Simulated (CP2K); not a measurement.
# MNDOD run of Mg2H2F2 ((HMg-mu-F)2)

What is the energy difference between two shapes of Mg2H2F2 ((HMg-mu-F)2) at MNDOD? 

The results are computed with CP2K 2026.2.

2 further runs of the same task are left out: 2 set aside as unsound or not needed.

## (1) The structure to begin with

Mg2H2F2: 6 atoms, total charge 0, spin state singlet. Geometry: a GFN2-xTB relaxation, a rough one for these elements and not checked as a minimum.

Bond lengths: Mg1–F3 1.860 Å, F3–Mg4 1.856 Å, Mg1–F6 1.860 Å, Mg4–F6 1.857 Å, Mg1–H2 1.527 Å, Mg4–H5 1.526 Å. Angles: Mg1–F3–Mg4 94.7°, F3–Mg1–F6 85.3°, F3–Mg4–F6 85.4°, Mg1–F6–Mg4 94.6°, H2–Mg1–F3 137.3°, H2–Mg1–F6 137.5°, F3–Mg4–H5 137.2°, H5–Mg4–F6 137.4°.

## (2) Energy and gradient at MNDOD

calc.inp

```
&FORCE_EVAL
 METHOD QUICKSTEP
 &DFT
  &QS
   METHOD MNDOD
   EPS_DEFAULT 1.0E-10
   &SE
    &COULOMB
     CUTOFF [angstrom] 50
     RC_RANGE [angstrom] 0
    &END
    &EXCHANGE
     CUTOFF [angstrom] 50
     RC_RANGE [angstrom] 0
    &END
   &END
  &END
  &POISSON
   PERIODIC NONE
   POISSON_SOLVER ANALYTIC
  &END
  &SCF
   SCF_GUESS ATOMIC
   EPS_SCF 1.0E-07
   MAX_SCF 150
   ADDED_MOS 4
   &DIAGONALIZATION
    ALGORITHM STANDARD
   &END
   &MIXING
    METHOD DIRECT_P_MIXING
    ALPHA 0.4
   &END
  &END
  &PRINT
   &MOMENTS
    PERIODIC F
    REFERENCE COM
    MAX_MOMENT 1
   &END
   &MO ON
    ENERGIES T
    OCCUPATION_NUMBERS T
    NDIGITS 6
    &EACH
     QS_SCF 0
    &END
    ADD_LAST NUMERIC
   &END
   &HIRSHFELD OFF
   &END
  &END
 &END
 &SUBSYS
  &CELL
   ABC 18.3 21.7 17.1
   PERIODIC NONE
  &END
  &COORD
   Mg    -0.094710    -1.347550     0.207590
   H     -0.194660    -2.856040     0.419500
   F     -1.128900    -0.004050    -0.556420
   Mg     0.093030     1.347450    -0.200740
   H      0.201520     2.850870    -0.441660
   F      1.123730     0.009310     0.571730
  &END
  &TOPOLOGY
   &CENTER_COORDINATES
   &END
  &END
 &END
 &PRINT
  &FORCES ON
  &END
 &END
&END
&GLOBAL
 PROJECT calc
 RUN_TYPE ENERGY_FORCE
 PRINT_LEVEL MEDIUM
&END
```

Command:

```console
$ OMP_NUM_THREADS=1 cp2k.psmp -i calc.inp -o calc.out
```

Log:

```text
CP2K| version string:                                       CP2K version 2026.2
[...]
 GLOBAL| Method name                                                        CP2K
[...]
 GLOBAL| Run type                                                   ENERGY_FORCE
[...]
                             - Atoms:                                          6
[...]
                             - Spherical basis functions:                     18
[...]
 Number of electrons:                                                         20
[...]
     1 P_Mix/Diag. 0.40E+00    0.0     0.62529220       -34.9413633315 -3.49E+01
[...]
    18 DIIS/Diag.  0.88E-08    0.0     0.00000006       -38.2828283401 -4.26E-14
  *** SCF run converged in    18 steps ***
  Core-core repulsion energy [eV]:                            813.62541657838415
  Core Hamiltonian energy [eV]:                             -1781.29510645267464
  Two-electron integral energy [eV]:                         -148.11809440479982
  Electronic energy [eV]:                                   -1855.35415365507424
  Total energy [eV]:                                        -1041.72873707669032
  Atomic reference energy [eV]:                              1032.01034438476404
  Heat of formation [kcal/mol]:                              -224.11147727765351
[...]
 SE_DIPOLE| Moment [Debye]          0.01517273       0.01092441      -0.05046597
 SE_DIPOLE| Derivative [a.u.]       0.00000000       0.00000000       0.00000000
 ENERGY| Total FORCE_EVAL ( QS ) energy [hartree]            -38.282828340084450
 FORCES| Atomic forces [hartree/bohr]
 FORCES|   Atom     x               y               z               |f|
 FORCES|      1 -3.70867594E-03 -5.49427905E-02  7.95133975E-03   5.56389100E-02
 FORCES|      2  1.11594651E-03  1.69072674E-02 -2.27623068E-03   1.70962643E-02
 FORCES|      3 -1.49990204E-02 -7.88624271E-04 -7.28041932E-03   1.66912266E-02
 FORCES|      4  4.11575145E-03  5.60034137E-02 -8.69567606E-03   5.68237322E-02
 FORCES|      5 -1.19200105E-03 -1.67504053E-02  2.75972353E-03   1.70180204E-02
 FORCES|      6  1.46679994E-02 -4.28861106E-04  7.54126278E-03   1.64986294E-02
 FORCES| Sum    -8.32667268E-17  5.37764278E-17 -2.22044605E-16
 FORCES| Total atomic force                                       2.43164674E-16
[...]
```

Wall time 1.3 s (1 thread of Intel Xeon Platinum 8259CL at 2.50GHz (Skylake/Cascade Lake), shared host); peak memory 0.19 GiB.

## (3) The distorted shape, same level

molecule.inp

```
&GLOBAL
  PROJECT_NAME molecule
  RUN_TYPE ENERGY_FORCE
  PRINT_LEVEL MEDIUM
&END GLOBAL
&FORCE_EVAL
  METHOD QS
  &DFT
    CHARGE 0
    MULTIPLICITY 1
    &QS
      METHOD MNDOD
      EPS_DEFAULT 1.0E-10
      &SE
        &COULOMB
          CUTOFF [angstrom] 50
          RC_RANGE [angstrom] 0
        &END COULOMB
        &EXCHANGE
          CUTOFF [angstrom] 50
          RC_RANGE [angstrom] 0
        &END EXCHANGE
      &END SE
    &END QS
    ! isolated system
    &POISSON
      PERIODIC NONE
      POISSON_SOLVER ANALYTIC
    &END POISSON
    ! self-consistent field
    &SCF
      SCF_GUESS ATOMIC
      EPS_SCF 1.0E-07
      MAX_SCF 150
      ADDED_MOS 4
      &DIAGONALIZATION
        ALGORITHM STANDARD
      &END DIAGONALIZATION
      &MIXING
        METHOD DIRECT_P_MIXING
        ALPHA 0.4
      &END MIXING
    &END SCF
    &PRINT
      &MOMENTS
        PERIODIC F
        REFERENCE COM
        MAX_MOMENT 1
      &END MOMENTS
      &MO ON
        ENERGIES T
        OCCUPATION_NUMBERS T
        NDIGITS 6
        &EACH
          QS_SCF 0
        &END EACH
        ADD_LAST NUMERIC
      &END MO
      &HIRSHFELD OFF
      &END HIRSHFELD
    &END PRINT
  &END DFT
  ! structure
  &SUBSYS
    ! box in angstrom
    &CELL
      ABC [angstrom] 18.3 21.6 17
      PERIODIC NONE
    &END CELL
    &COORD
      Mg    -0.086316    -1.428775     0.204238
      H     -0.171763    -2.888709     0.423975
      F     -1.227253    -0.044192    -0.509372
      Mg     0.133285     1.371353    -0.162420
      H      0.287010     2.748926    -0.409621
      F      1.105275     0.087258     0.501152
    &END COORD
    &TOPOLOGY
      &CENTER_COORDINATES
      &END CENTER_COORDINATES
    &END TOPOLOGY
  &END SUBSYS
  &PRINT
    &FORCES ON
    &END FORCES
  &END PRINT
&END FORCE_EVAL
```

Command:

```console
$ OMP_NUM_THREADS=1 cp2k.psmp molecule.inp > molecule.out
```

Log:

```text
CP2K| version string:                                       CP2K version 2026.2
[...]
 GLOBAL| Method name                                                        CP2K
[...]
 GLOBAL| Run type                                                   ENERGY_FORCE
[...]
                             - Atoms:                                          6
[...]
                             - Spherical basis functions:                     18
[...]
 Number of electrons:                                                         20
[...]
     1 P_Mix/Diag. 0.40E+00    0.0     0.61816285       -34.9684498256 -3.50E+01
[...]
    17 DIIS/Diag.  0.30E-07    0.0     0.00000003       -38.2808176352 -4.26E-14
  *** SCF run converged in    17 steps ***
  Core-core repulsion energy [eV]:                            806.60379966814571
  Core Hamiltonian energy [eV]:                             -1782.60468624252690
  Two-electron integral energy [eV]:                         -131.34627287984438
  Electronic energy [eV]:                                   -1848.27782268244891
  Total energy [eV]:                                        -1041.67402301430343
  Atomic reference energy [eV]:                              1032.01034438476404
  Heat of formation [kcal/mol]:                              -222.84974092493906
[...]
 SE_DIPOLE| Moment [Debye]         -0.43407583       0.39219046      -0.33822158
 SE_DIPOLE| Derivative [a.u.]       0.00000000       0.00000000       0.00000000
 ENERGY| Total FORCE_EVAL ( QS ) energy [hartree]            -38.280817635201714
 FORCES| Atomic forces [hartree/bohr]
 FORCES|   Atom     x               y               z               |f|
 FORCES|      1 -5.98348388E-03 -9.63876866E-03  2.15793525E-04   1.13470043E-02
 FORCES|      2  2.05808880E-03  1.01631376E-02 -1.20901594E-03   1.04396750E-02
 FORCES|      3  2.08062607E-02  4.92792760E-03  7.87442252E-03   2.27857738E-02
 FORCES|      4 -3.82093326E-02  3.69074902E-02 -2.41185975E-02   5.83422889E-02
 FORCES|      5 -1.69876539E-03  5.51545452E-03 -1.38317447E-03   5.93457783E-03
 FORCES|      6  2.30272323E-02 -4.78752413E-02  1.86205719E-02   5.62940303E-02
 FORCES| Sum     3.19189120E-16 -5.55111512E-17 -1.94289029E-16
 FORCES| Total atomic force                                       3.77771636E-16
[...]
```

Wall time 1.3 s (1 thread of Intel Xeon Platinum 8259CL at 2.50GHz (Skylake/Cascade Lake), shared host); peak memory 0.19 GiB.

## (4) What came out

Level: MNDOD.

| quantity | value |
| --- | --- |
| first shape: total energy | -38.28283 Eh |
| first shape: dipole moment | 0.05 D |
| first shape: HOMO energy | -10.89 eV |
| first shape: LUMO energy | 0.69 eV |
| first shape: HOMO–LUMO gap | 11.58 eV |
| first shape: heat of formation at this unrelaxed shape | -224.1 kcal/mol |
| first shape: largest force on an atom | 2.922 eV/Å |
| distorted shape: total energy | -38.28082 Eh |
| distorted shape: dipole moment | 0.68 D |
| distorted shape: HOMO energy | -11.13 eV |
| distorted shape: LUMO energy | 0.76 eV |
| distorted shape: HOMO–LUMO gap | 11.90 eV |
| distorted shape: heat of formation at this unrelaxed shape | -222.8 kcal/mol |
| distorted shape: largest force on an atom | 3.000 eV/Å |
| energy change with the atoms displaced | 0.055 eV |

**Reading.** With the atoms displaced the energy rises by 0.05 eV (1.3 kcal/mol). The first shape isn't relaxed at this level, so the change isn't measured from a minimum. The largest force (first shape) is 2.92 eV/Å: the shape isn't a stationary point for this species at this level.
